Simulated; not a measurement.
# Sm2F: from a guess to a relaxed structure, part 2 of 3

Where does this trial cell of Sm2F go when cell and atoms are let free?

DFT PBE, scalar-relativistic, plane waves, PAW; 4f electrons in the core of a trivalent norm-conserving potential. Earlier steps stand in the parts before.

## (3) Coarse relaxation

input.yaml reads:

```yaml
crystal:
  lattice:
    - [4.82263816, 0.0, 0.0]
    - [-2.41131908, 4.17652716, 0.0]
    - [0.0, 0.0, 3.88962929]
  atoms:
    - { symbol: Sm, position: [0.33333333, 0.66666667, 0.0] }
    - { symbol: Sm, position: [0.66666667, 0.33333333, 0.0] }
    - { symbol: F, position: [0.0, 0.0, 0.5] }
basis:
  ecutwfc: 690
kpoints:
  mp_grid: { grid: [6, 6, 4] }
hamiltonian:
  xc: pbe
  pseudopotentials:
    kind: paw
    paw: { Sm: "pseudopotentials/pbe/nc/lanthanide_3plus/Sm.nc.paw" }
scf:
  occupations: { method: gaussian, width: 0.1 }
  lower_state_search: "off"
output:
  forces: true
  stress: true
  eigenvalues: true
relax:
  adjacent_minimum: "off"
  f_tol: 0.04
  max_steps: 70
  cell: { stress_tol: 0.4 }
```

On the command line:

```console
$ dft run input.yaml --threads 1 --pin off --max-ram 2560MiB --backend cpu --events-out ev --progress --plain --runs-dir out
```

Standard output:

```text
Warning: RAYON_NUM_THREADS=1 ignored (pool sized by the plan → 1); use --threads N
Sm: read from a norm-conserving record beside PAW files; such a site has no one-centre terms, and under a hybrid no exact exchange with its core (scaled_semilocal), whatever hamiltonian.pseudopotentials.frozen_core_exchange says
Engine: dft, x86_64-unknown-linux-gnu
Pseudopotentials: kind: paw
Pseudopotential: Sm, nc, valence charge 11, recommended cutoff 680.284656 eV (normal), <dir>
Pseudopotential: F, paw, valence charge 7, recommended cutoff 420 eV (normal), F.paw
Functional definition: PBE
  parameter kappa = 0.804
  parameter beta = 0.06672455060314922
  exchange = pbe_x(kappa = kappa, mu = beta*pi^2/3)
  correlation = pbe_c(beta = beta)
Crystal: 3 atoms, lattice volume = 78.344 Å³
Basis set: ecut = 690 eV, 3215 PW (Γ), exchange–correlation on 90×90×72 points (8 copies of the dense FFT grid, shifted against one another)
Bands: 19, of which v1, the nominal top of the filled ones, is band 15 counted from 1 (14 counted from 0)
Symmetry: 24 space group operations
Space group: P6/mmm (ITA 191), of the structure as read, at distance tolerance 4.3e-5 Å
k-points: 21 of 144
Non-local potential: Sm, projectors of the file, l = 0: 2, l = 1: 2, l = 2: 2, l = 3: 1
Non-local potential: F, projectors of the file, l = 0: 2, l = 1: 2, l = 2: 1
PAW form: soft (Blöchl's): semilocal exchange-correlation on the pseudo side does not see the compensation charge
PAW one-centre angular grid: F, 110 points (default); XC on 64 Gauss nodes
Initial density: superposition of atomic densities (chi_scale 0.1, normalization cell, long waves kept (reshape's long-wave potential 0.01 eV rms))
Initial wavefunctions: pseudopotential atomic-orbital guess
Functional: x = pbe(κ = 0.804, μ = 0.2195149727645171), c = pbe(β = 0.06672455060314922)
SCF iter   1: F=—  HF=-3029.048721 eV  |F-HF|=—  |Δ(HF+E_count)|=         —  Δρ=5.29e-1  dr2=3.30e2  ethr=3.10e-3  ⟨swp⟩=6.0  Hψ=2079  notcnv=0
preconditioner: auto → Resta (q_TF=auto, 2.312 Å⁻¹)  ε∞=9.7  [insulator: Δε(μ)=0.126 eV  Ē_g=5.137 eV  σ=0.100 eV  W_gap=0.62  n_scr=20 (ndim 8)  ℏωp=15.1 eV  f_vac=0.000  D(μ)=1.19/eV (n_scr^D=8)  ε∞_Penn≈9.7]
SCF iter   2: F=—  HF=-3005.938930 eV  |F-HF|=—  |Δ(HF+E_count)|=    2.31e1  Δρ=3.52e-1  dr2=5.68e1  ethr=3.10e-3  ⟨swp⟩=4.6  Hψ=2063  notcnv=0  defer=6
preconditioner: auto → Kerker (q_TF=auto, 2.312 Å⁻¹)  [metal: Δε(μ)=0.045 eV  Ē_g=2.025 eV  σ=0.100 eV  W_gap=0.25  n_scr=20 (ndim 8)  ℏωp=9.4 eV  f_vac=0.000  D(μ)=5.58/eV (n_scr^D=70)]
SCF iter   3: F=—  HF=-2988.703880 eV  |F-HF|=—  |Δ(HF+E_count)|=    1.72e1  Δρ=1.49e-1  dr2=1.30e1  ethr=3.10e-3  ⟨swp⟩=4.0  Hψ=1323  notcnv=0  defer=3
SCF iter   4: F=—  HF=-2985.144421 eV  |F-HF|=—  |Δ(HF+E_count)|=    3.56e0  Δρ=3.36e-2  dr2=4.78e-1  ethr=3.10e-3  ⟨swp⟩=4.0  Hψ=1131  notcnv=0  defer=2
SCF iter   5: F=—  HF=-2985.125972 eV  |F-HF|=—  |Δ(HF+E_count)|=   1.84e-2  Δρ=1.92e-2  dr2=3.19e-1  ethr=1.65e-3  ⟨swp⟩=2.1  Hψ=914  notcnv=0  defer=4
SCF iter   6: F=—  HF=-2985.078174 eV  |F-HF|=—  |Δ(HF+E_count)|=   4.78e-2  Δρ=9.08e-3  dr2=7.82e-2  ethr=1.10e-3  ⟨swp⟩=2.0  Hψ=598  notcnv=0  defer=4
SCF iter   7: F=—  HF=-2985.064880 eV  |F-HF|=—  |Δ(HF+E_count)|=   1.33e-2  Δρ=1.81e-3  dr2=3.57e-3  ethr=2.70e-4  ⟨swp⟩=2.2  Hψ=556  notcnv=0  defer=5
SCF iter   8: F=—  HF=-2985.064154 eV  |F-HF|=—  |Δ(HF+E_count)|=   7.26e-4  Δρ=2.19e-4  dr2=8.70e-5  ethr=1.23e-5  ⟨swp⟩=2.0  Hψ=648  notcnv=0  defer=4
SCF iter   9: F=—  HF=-2985.064215 eV  |F-HF|=—  |Δ(HF+E_count)|=   6.07e-5  Δρ=8.43e-5  dr2=1.73e-5  ethr=3.00e-7  ⟨swp⟩=2.2  Hψ=595  notcnv=0  defer=4
SCF iter  10: F=—  HF=-2985.064212 eV  |F-HF|=—  |Δ(HF+E_count)|=   2.76e-6  Δρ=8.58e-5  dr2=7.28e-6  ethr=5.95e-8  ⟨swp⟩=2.3  Hψ=589  notcnv=0  defer=4
SCF iter  11: F=—  HF=-2985.064211 eV  |F-HF|=—  |Δ(HF+E_count)|=   1.12e-6  Δρ=3.76e-5  dr2=1.52e-6  ethr=2.51e-8  ⟨swp⟩=1.4  Hψ=425  notcnv=0  defer=4
SCF iter  12: F=-2985.064211 eV  HF=-2985.064211 eV  |F-HF|=2.41e-8  |Δ(HF+E_count)|=   2.51e-7  Δρ=5.13e-6  dr2=2.80e-8  ethr=3.45e-10  ⟨swp⟩=6.8  Hψ=2332  notcnv=0
SCF 1 converged in 12 iterations: F = -2985.064211 eV  dr2 = 2.80e-8
relax step   1: F+E_penalty+E_count = -2985.06421092 eV  Δ(F+E_penalty+E_count) = +0.000e0 eV  max|allowed force component| = 3.932e-17 eV/Å  Δτ_max = 0.0000 Å  P = +0.470 GPa  Ω = 78.344 Å³  (12 SCF iters, dr2 threshold 1.00e-7 eV, accepted)
Crystal: 3 atoms, lattice volume = 77.974 Å³
Basis set: ecut = 690 eV, 3159 PW (Γ), exchange–correlation on 90×90×72 points (8 copies of the dense FFT grid, shifted against one another)
Initial density: handed on by an earlier stage of this run
Initial wavefunctions: those handed on with the density
iter 1 solved again at ethr=2.90e-4 eV; its pass at ethr=3.10e-3 eV (dr2=8.42e-2 eV) is discarded
SCF iter   1: F=—  HF=-2985.453159 eV  |F-HF|=—  |Δ(HF+E_count)|=         —  Δρ=7.51e-3  dr2=8.74e-2  ethr=2.90e-4  ⟨swp⟩=1.7  Hψ=2846  notcnv=0
preconditioner: auto → Resta (q_TF=auto, 2.314 Å⁻¹)  ε∞=14.1  [insulator: Δε(μ)=0.120 eV  Ē_g=3.855 eV  σ=0.100 eV  W_gap=0.55  n_scr=20 (ndim 8)  ℏωp=13.9 eV  f_vac=0.000  D(μ)=3.52/eV (n_scr^D=26)  ε∞_Penn≈14.1]
SCF iter   2: F=—  HF=-2985.435018 eV  |F-HF|=—  |Δ(HF+E_count)|=   1.81e-2  Δρ=4.31e-3  dr2=3.19e-2  ethr=2.90e-4  ⟨swp⟩=1.2  Hψ=403  notcnv=0
preconditioner: auto → Kerker (q_TF=auto, 2.314 Å⁻¹)  [metal: Δε(μ)=0.048 eV  Ē_g=3.852 eV  σ=0.100 eV  W_gap=0.26  n_scr=20 (ndim 8)  ℏωp=13.9 eV  f_vac=0.000  D(μ)=3.34/eV (n_scr^D=26)]
SCF iter   3: F=—  HF=-2985.425256 eV  |F-HF|=—  |Δ(HF+E_count)|=   9.76e-3  Δρ=8.17e-4  dr2=5.95e-4  ethr=1.10e-4  ⟨swp⟩=2.6  Hψ=660  notcnv=0
SCF iter   4: F=—  HF=-2985.425199 eV  |F-HF|=—  |Δ(HF+E_count)|=   5.64e-5  Δρ=3.58e-4  dr2=1.25e-4  ethr=2.05e-6  ⟨swp⟩=3.0  Hψ=746  notcnv=0
SCF iter   5: F=—  HF=-2985.425221 eV  |F-HF|=—  |Δ(HF+E_count)|=   2.13e-5  Δρ=1.22e-4  dr2=1.53e-5  ethr=4.30e-7  ⟨swp⟩=2.1  Hψ=522  notcnv=0
SCF iter   6: F=—  HF=-2985.425223 eV  |F-HF|=—  |Δ(HF+E_count)|=   1.92e-6  Δρ=4.72e-5  dr2=2.66e-6  ethr=5.28e-8  ⟨swp⟩=2.3  Hψ=646  notcnv=0
SCF iter   7: F=-2985.425223 eV  HF=-2985.425223 eV  |F-HF|=6.47e-8  |Δ(HF+E_count)|=   3.30e-9  Δρ=1.15e-5  dr2=1.15e-7  ethr=1.03e-9  ⟨swp⟩=5.5  Hψ=2196  notcnv=0
SCF 2 converged in 7 iterations: F = -2985.425223 eV  dr2 = 1.15e-7
relax step   2: F+E_penalty+E_count = -2985.42522263 eV  Δ(F+E_penalty+E_count) = -3.610e-1 eV  max|allowed force component| = 4.934e-17 eV/Å  Δτ_max = 0.0000 Å  P = -0.166 GPa  Ω = 77.974 Å³  energy of the carried Pulay correction = +7.526e-6 eV  (7 SCF iters, dr2 threshold 3.00e-7 eV, accepted)
Crystal: 3 atoms, lattice volume = 76.443 Å³
Basis set: ecut = 690 eV, 3135 PW (Γ), exchange–correlation on 90×90×72 points (8 copies of the dense FFT grid, shifted against one another)
iter 1 solved again at ethr=3.97e-4 eV; its pass at ethr=3.10e-3 eV (dr2=1.15e-1 eV) is discarded
SCF iter   1: F=—  HF=-2985.706588 eV  |F-HF|=—  |Δ(HF+E_count)|=         —  Δρ=9.45e-3  dr2=1.18e-1  ethr=3.97e-4  ⟨swp⟩=1.8  Hψ=2865  notcnv=0
preconditioner: auto → Kerker (q_TF=auto, 2.321 Å⁻¹)  [metal: Δε(μ)=0.006 eV  Ē_g=3.796 eV  σ=0.100 eV  W_gap=0.04  n_scr=20 (ndim 8)  ℏωp=14.1 eV  f_vac=0.000  D(μ)=5.78/eV (n_scr^D=58)]
SCF iter   2: F=—  HF=-2985.687065 eV  |F-HF|=—  |Δ(HF+E_count)|=   1.95e-2  Δρ=4.80e-3  dr2=3.87e-2  ethr=3.97e-4  ⟨swp⟩=1.2  Hψ=405  notcnv=0
SCF iter   3: F=—  HF=-2985.676905 eV  |F-HF|=—  |Δ(HF+E_count)|=   1.02e-2  Δρ=1.18e-3  dr2=2.22e-3  ethr=1.33e-4  ⟨swp⟩=1.9  Hψ=578  notcnv=0
SCF iter   4: F=—  HF=-2985.676499 eV  |F-HF|=—  |Δ(HF+E_count)|=   4.06e-4  Δρ=4.81e-4  dr2=3.99e-4  ethr=7.65e-6  ⟨swp⟩=2.0  Hψ=543  notcnv=0
SCF iter   5: F=—  HF=-2985.676429 eV  |F-HF|=—  |Δ(HF+E_count)|=   7.04e-5  Δρ=1.40e-4  dr2=1.42e-5  ethr=1.38e-6  ⟨swp⟩=2.2  Hψ=587  notcnv=0
SCF iter   6: F=—  HF=-2985.676494 eV  |F-HF|=—  |Δ(HF+E_count)|=   6.47e-5  Δρ=3.92e-5  dr2=7.97e-7  ethr=4.91e-8  ⟨swp⟩=2.0  Hψ=622  notcnv=0
SCF iter   7: F=-2985.676494 eV  HF=-2985.676494 eV  |F-HF|=5.70e-8  |Δ(HF+E_count)|=   9.39e-8  Δρ=9.72e-6  dr2=7.01e-8  ethr=1.03e-9  ⟨swp⟩=8.0  Hψ=2205  notcnv=0
SCF 3 converged in 7 iterations: F = -2985.676494 eV  dr2 = 7.01e-8
relax step   3: F+E_penalty+E_count = -2985.67649385 eV  Δ(F+E_penalty+E_count) = -2.513e-1 eV  max|allowed force component| = 3.469e-17 eV/Å  Δτ_max = 0.0000 Å  P = -0.159 GPa  Ω = 76.443 Å³  energy of the carried Pulay correction = +4.513e-5 eV  (7 SCF iters, dr2 threshold 3.00e-7 eV, accepted)
[... from here on, the SCF cycles and remarks between the steps are left out ...]
relax step   4: F+E_penalty+E_count = -2985.86887035 eV  Δ(F+E_penalty+E_count) = -1.924e-1 eV  max|allowed force component| = 2.698e-17 eV/Å  Δτ_max = 0.0000 Å  P = +0.099 GPa  Ω = 74.670 Å³  energy of the carried Pulay correction = +8.998e-5 eV  (6 SCF iters, dr2 threshold 3.00e-7 eV, accepted)
relax step   5: F+E_penalty+E_count = -2986.00398740 eV  Δ(F+E_penalty+E_count) = -1.351e-1 eV  max|allowed force component| = 3.855e-17 eV/Å  Δτ_max = 0.0000 Å  P = +0.979 GPa  Ω = 73.116 Å³  energy of the carried Pulay correction = +1.299e-4 eV  (6 SCF iters, dr2 threshold 3.00e-7 eV, accepted)
relax step   6: F+E_penalty+E_count = -2986.05831907 eV  Δ(F+E_penalty+E_count) = -5.433e-2 eV  max|allowed force component| = 2.313e-17 eV/Å  Δτ_max = 0.0000 Å  P = +1.714 GPa  Ω = 73.676 Å³  energy of the carried Pulay correction = +1.128e-4 eV  (6 SCF iters, dr2 threshold 3.00e-7 eV, accepted)
relax step   7: F+E_penalty+E_count = -2986.08637333 eV  Δ(F+E_penalty+E_count) = -2.805e-2 eV  max|allowed force component| = 3.469e-17 eV/Å  Δτ_max = 0.0000 Å  P = +0.032 GPa  Ω = 77.156 Å³  energy of the carried Pulay correction = +2.180e-5 eV  (6 SCF iters, dr2 threshold 3.00e-7 eV, accepted)
relax step   8: F+E_penalty+E_count = -2986.09558966 eV  Δ(F+E_penalty+E_count) = -9.216e-3 eV  max|allowed force component| = 3.701e-17 eV/Å  Δτ_max = 0.0000 Å  P = +0.262 GPa  Ω = 77.156 Å³  stress off target by 5.20e-1 GPa  SCF on the basis re-selected at this cell (its energy is not comparable with the rows above)  (6 SCF iters)
relax step   9: F+E_penalty+E_count = -2986.09889196 eV  Δ(F+E_penalty+E_count) = -3.302e-3 eV  max|allowed force component| = 6.939e-18 eV/Å  Δτ_max = 0.0000 Å  P = +0.221 GPa  Ω = 78.118 Å³  energy of the carried Pulay correction = -2.079e-5 eV  (6 SCF iters, dr2 threshold 3.00e-7 eV, accepted)
relax step  10: F+E_penalty+E_count = -2986.10619783 eV  Δ(F+E_penalty+E_count) = -7.306e-3 eV  max|allowed force component| = 6.939e-18 eV/Å  Δτ_max = 0.0000 Å  P = +0.207 GPa  Ω = 81.123 Å³  energy of the carried Pulay correction = -8.430e-5 eV  (9 SCF iters, accepted)
relax step  11: F+E_penalty+E_count = -2986.09419733 eV  Δ(F+E_penalty+E_count) = +1.200e-2 eV  max|allowed force component| = 5.397e-17 eV/Å  Δτ_max = 0.0000 Å  P = -0.420 GPa  Ω = 85.829 Å³  energy of the carried Pulay correction = -1.794e-4 eV  (10 SCF iters, rejected (line search))
relax step  12: F+E_penalty+E_count = -2986.10720395 eV  Δ(F+E_penalty+E_count) = -1.006e-3 eV  max|allowed force component| = 1.426e-17 eV/Å  Δτ_max = 0.0000 Å  P = +0.071 GPa  Ω = 82.205 Å³  energy of the carried Pulay correction = -1.069e-4 eV  (9 SCF iters, accepted)
iter 1 solved again at ethr=1.16e-7 eV; its pass at ethr=3.10e-3 eV (dr2=3.35e-5 eV) is discarded
SCF iter   1: F=—  HF=-2986.107532 eV  |F-HF|=—  |Δ(HF+E_count)|=         —  Δρ=7.81e-5  dr2=1.73e-7  ethr=1.16e-7  ⟨swp⟩=5.4  Hψ=3367  notcnv=0
preconditioner: auto → Kerker (q_TF=auto, 2.293 Å⁻¹)  [metal: Δε(μ)=0.016 eV  Ē_g=3.428 eV  σ=0.100 eV  W_gap=0.09  n_scr=14 (ndim 8)  ℏωp=13.6 eV  f_vac=0.000  D(μ)=13.01/eV (n_scr^D=208)]
SCF iter   2: F=—  HF=-2986.107550 eV  |F-HF|=—  |Δ(HF+E_count)|=   1.78e-5  Δρ=3.99e-5  dr2=4.59e-8  ethr=5.98e-10  ⟨swp⟩=2.7  Hψ=734  notcnv=0
iter 3 did not close the SCF: its close was put off for the readings that it lacked (scf_convergence_deferred on its scf_iter line)
SCF iter   3: F=-2986.107565 eV  HF=-2986.107565 eV  |F-HF|=5.83e-10  |Δ(HF+E_count)|=   1.53e-5  Δρ=9.00e-7  dr2=1.64e-10  ethr=1.58e-10  ⟨swp⟩=2.0  Hψ=721  notcnv=0
iter 4 did not close the SCF: its close was put off for the readings that it lacked (scf_convergence_deferred on its scf_iter line)
SCF iter   4: F=-2986.107565 eV  HF=-2986.107565 eV  |F-HF|=4.61e-10  |Δ(HF+E_count)|=  9.14e-11  Δρ=2.97e-7  dr2=1.39e-11  ethr=1.00e-12  ⟨swp⟩=2.7  Hψ=667  notcnv=0
iter 5 did not close the SCF: its close was put off for the readings that it lacked (scf_convergence_deferred on its scf_iter line)
SCF iter   5: F=-2986.107565 eV  HF=-2986.107565 eV  |F-HF|=4.55e-13  |Δ(HF+E_count)|=  4.64e-10  Δρ=3.10e-8  dr2=1.49e-12  ethr=1.00e-12  ⟨swp⟩=1.1  Hψ=401  notcnv=0
iter 6 did not close the SCF: its close was put off for the readings that it lacked (scf_convergence_deferred on its scf_iter line)
SCF iter   6: F=-2986.107565 eV  HF=-2986.107565 eV  |F-HF|=1.82e-12  |Δ(HF+E_count)|=  1.82e-12  Δρ=1.47e-8  dr2=4.86e-13  ethr=1.00e-12  ⟨swp⟩=1.1  Hψ=402  notcnv=0
SCF iter   7: F=-2986.107565 eV  HF=-2986.107565 eV  |F-HF|=9.09e-13  |Δ(HF+E_count)|=    0.00e0  Δρ=6.09e-9  dr2=2.07e-14  ethr=1.00e-12  ⟨swp⟩=2.2  Hψ=1093  notcnv=0
SCF 13 converged in 7 iterations: F = -2986.107565 eV  dr2 = 2.07e-14
relax step  13: F+E_penalty+E_count = -2986.10756487 eV  Δ(F+E_penalty+E_count) = -3.609e-4 eV  max|allowed force component| = 1.503e-17 eV/Å  Δτ_max = 0.0000 Å  P = +0.087 GPa  Ω = 82.205 Å³  stress off target by 1.05e-1 GPa  SCF on the basis re-selected at this cell (its energy is not comparable with the rows above)  (7 SCF iters)
basis re-selected at this cell: Δ(F+E_penalty+E_count) = -3.609e-4 eV, ΔP = +0.016 GPa vs the last step (what re-selecting the basis moved, of the pressure what is left beyond the Pulay correction that the steps carried, after the strain that the cell walked since its last selection, with what the two solves' SCF thresholds leave and, on support functions, any second-order correction that the steps lacked; it is no measure of the basis error at this ecutwfc). This SCF's stress stands 1.05e-1 GPa from its target on what of the cell is left free (relax.cell.stress_tol is 4.00e-1 GPa) and its largest allowed force component is 1.50e-17 eV/Å (relax.f_tol is 4.00e-2 eV/Å): within both
SCF converged after 7 iterations
Free energy (F): -2986.107565 eV
Harris-Foulkes:  -2986.107565 eV  (|F-HF|=9.09e-13)
Internal energy: -2986.042515 eV  (E = F + TS)
E sigma→0 (E₀):  -2986.075040 eV
Entropy (-TS):   -0.065050 eV (-21.683 meV/atom)
Fermi energy:    8.628648 eV
--- Per-component energies (eV) ---
  E_band       = -231.852517
  E_kinetic    = 726.983516
  E_local      = -1588.007181  (includes V_loc(G=0)·N_el)
  E_nonlocal   = 139.153196
  E_hartree    = 515.137229
  E_xc         = -622.589032
  E_vxc        = -475.327233  (∫ρ·V_xc dr)
  E_paw        = -199.606289  (= ΣΔE_a)
  E_vpaw       = -64.929454  (= ΣTr[D̂ρ^β])
  E_aug_tail   = 0.000184  (compensation charges beyond the density's cutoff)
  E_ewald      = -1957.114138
  E_smearing   = -0.065050  (= −TS)
  E_closure    = 0.000000  (closes the sum)
  Σ components = -2986.107565   (vs F -2986.107565, Δ=0.00e0)
--- Forces (eV/Å), atoms counted from 1 ---
  atom   1  Sm     0.00000000     0.00000000    -0.00000000
  atom   2  Sm    -0.00000000    -0.00000000     0.00000000
  atom   3  F      0.00000000     0.00000000     0.00000000
  max |Σ_I F_I| component: 2.31e-18 eV/Å
--- Stress (GPa, compression-positive) ---
        0.105389       0.000000      -0.000000
        0.000000       0.105389      -0.000000
       -0.000000      -0.000000       0.050843
  P = ⅓ Tr σ = 0.0872 GPa (0.872 kbar)
--- Band table (eV; the first three rows and the last of 21) ---
  k-point 0: bands = ["-32.9381", "-32.7576", "-12.9582", "-12.7665", "-12.7665", "-11.9277", "-11.9277", "-11.2325", "-11.0665", "5.0040", "5.0040", "5.7522", "6.2596", "7.7416", "8.2316", "9.5531", "9.5531", "10.2936", "10.2936"]
  k-point 1: bands = ["-32.8241", "-32.6472", "-12.9087", "-12.6259", "-12.6259", "-12.3057", "-12.0851", "-11.8144", "-11.8144", "5.1866", "5.1866", "5.4004", "7.5191", "8.6492", "8.6492", "10.0022", "10.4744", "10.4744", "10.8788"]
  k-point 2: bands = ["-32.7065", "-32.5336", "-13.2758", "-12.9670", "-12.8040", "-12.4789", "-12.4789", "-11.6971", "-11.6971", "4.8712", "5.3692", "5.3692", "7.2155", "7.2155", "9.1763", "10.2669", "10.2669", "11.0392", "11.0392"]
  k-point 20: bands = ["-32.6209", "-32.6209", "-13.1095", "-13.1095", "-12.8349", "-12.5711", "-12.0936", "-12.0936", "-11.5897", "4.9809", "5.2840", "5.2840", "6.7657", "8.5120", "8.5120", "9.3468", "9.8729", "9.8729", "11.0090"]
--- Relaxed structure (11 steps of the walk, 10 accepted, 2 SCFs on fresh bases) ---
  F+E_penalty+E_count = -2986.10756487 eV   max|allowed force component| = 1.503e-17 eV/Å   (the final SCF, on the basis selected at the relaxed cell)
  cell:  # Å, volume = 82.2053 Å³
    - [5.595593233010269, 0.0, 0.0]
    - [-2.7977966165051344, 4.84592588903119, 0.0]
    - [0.0, 0.0, 3.0316365848428584]
  atoms:
    - { symbol: Sm, position: [0.33333333333333326, 0.6666666666666665, 0.0] }
    - { symbol: Sm, position: [0.6666666666666665, 0.33333333333333326, 0.0] }
    - { symbol: F, position: [5.867368369381496e-34, 1.0631652358243858e-34, 0.49999999999999994] }
```

Run time: 2.4 min. Hardware: 1 thread of AMD EPYC (Zen 3), shared host; peak memory 0.4 GiB.

Relaxation path:

```
step  energy from step 1 (eV/cell)  largest force component (eV/Å)  pressure (GPa)  volume (Å³)
   1                        0.0000                          0.0000            0.47        78.34
   2                       -0.3610                          0.0000           -0.17        77.97
   3                       -0.6123                          0.0000           -0.16        76.44
   4                       -0.8047                          0.0000            0.10        74.67
   5                       -0.9398                          0.0000            0.98        73.12
   6                       -0.9941                          0.0000            1.71        73.68
   7                       -1.0222                          0.0000            0.03        77.16
   8                       -1.0314                          0.0000            0.26        77.16
   9                       -1.0347                          0.0000            0.22        78.12
  10                       -1.0420                          0.0000            0.21        81.12
  11                       -1.0300                          0.0000           -0.42        85.83
  12                       -1.0430                          0.0000            0.07        82.21
  13                       -1.0434                          0.0000            0.09        82.21
```

Step 1 is the start. Steps 8, 13 each repeat the geometry before them on a plane-wave basis chosen anew, so the energy can jump there without any move. Step 11 was tried and not accepted.

|  | before | after | change |
| --- | --- | --- | --- |
| a (Å) | 4.823 | 5.596 | +16.0 % |
| b (Å) | 4.823 | 5.596 | +16.0 % |
| c (Å) | 3.890 | 3.032 | -22.1 % |
| volume (Å³/atom) | 26.11 | 27.40 | +4.9 % |
| shortest distance (Å) | 2.784 | 3.032 | +8.9 % |
| space group (0.01 Å) | P6/mmm | P6/mmm | same |

Forces and stress were held to the start's 24 operations: a distortion of lower symmetry was not tested.

## (4) Coarse relaxation, continued

The end of the coarse run is made exact in the group found at a tolerance of 0.06 Å and reduced to its primitive cell.

input.yaml reads:

```yaml
crystal:
  lattice:
    - [5.595593233, 0.0, 0.0]
    - [-2.7977966165, 4.845925889, 0.0]
    - [0.0, 0.0, 3.0316365848]
  atoms:
    - { symbol: Sm, position: [0.3333333333, 0.6666666667, 0.0] }
    - { symbol: Sm, position: [0.6666666667, 0.3333333333, 0.0] }
    - { symbol: F, position: [0.0, 0.0, 0.5] }
basis:
  ecutwfc: 690
kpoints:
  mp_grid: { grid: [6, 6, 6] }
hamiltonian:
  xc: pbe
  pseudopotentials:
    kind: paw
    paw: { Sm: "pseudopotentials/pbe/nc/lanthanide_3plus/Sm.nc.paw" }
scf:
  occupations: { method: gaussian, width: 0.1 }
  lower_state_search: "off"
output:
  forces: true
  stress: true
  eigenvalues: true
relax:
  adjacent_minimum: "off"
  f_tol: 0.04
  max_steps: 70
  cell: { stress_tol: 0.4 }
```

On the command line:

```console
$ dft run input.yaml --threads 1 --pin off --max-ram 2560MiB --backend cpu --events-out ev --progress --plain --runs-dir out
```

Standard output, shortened:

```text
[...]
relax step   4: F+E_penalty+E_count = -2986.22099503 eV  Δ(F+E_penalty+E_count) = -1.362e-5 eV  max|allowed force component| = 2.005e-17 eV/Å  Δτ_max = 0.0000 Å  P = -0.015 GPa  Ω = 82.063 Å³  stress off target by 6.92e-2 GPa  SCF on the basis re-selected at this cell (its energy is not [...]
SCF converged after 6 iterations
Free energy (F): -2986.220995 eV
[...]
E sigma→0 (E₀):  -2986.210361 eV
[...]
  cell:  # Å, volume = 82.0627 Å³
    - [5.540867119576313, -4.956973567055695e-34, 2.4784867835278477e-34]
    - [-2.7704335597881564, 4.798531684546996, -1.2392433917639238e-34]
    - [1.3428194107446101e-34, 8.952129404964066e-35, 3.0864521324047316]
  atoms:
    - { symbol: Sm, position: [0.33333333333333337, 0.6666666666666667, 1.2791053647401766e-68] }
    - { symbol: Sm, position: [0.6666666666666667, 0.33333333333333337, -5.345529420184391e-51] }
    - { symbol: F, position: [-6.34930785637257e-36, -6.62388017102011e-35, 0.5] }
```

Run time: 63 s. Hardware: 1 thread of AMD EPYC (Zen 3), shared host; peak memory 0.41 GiB.

(Continued in part 3 of 3.)
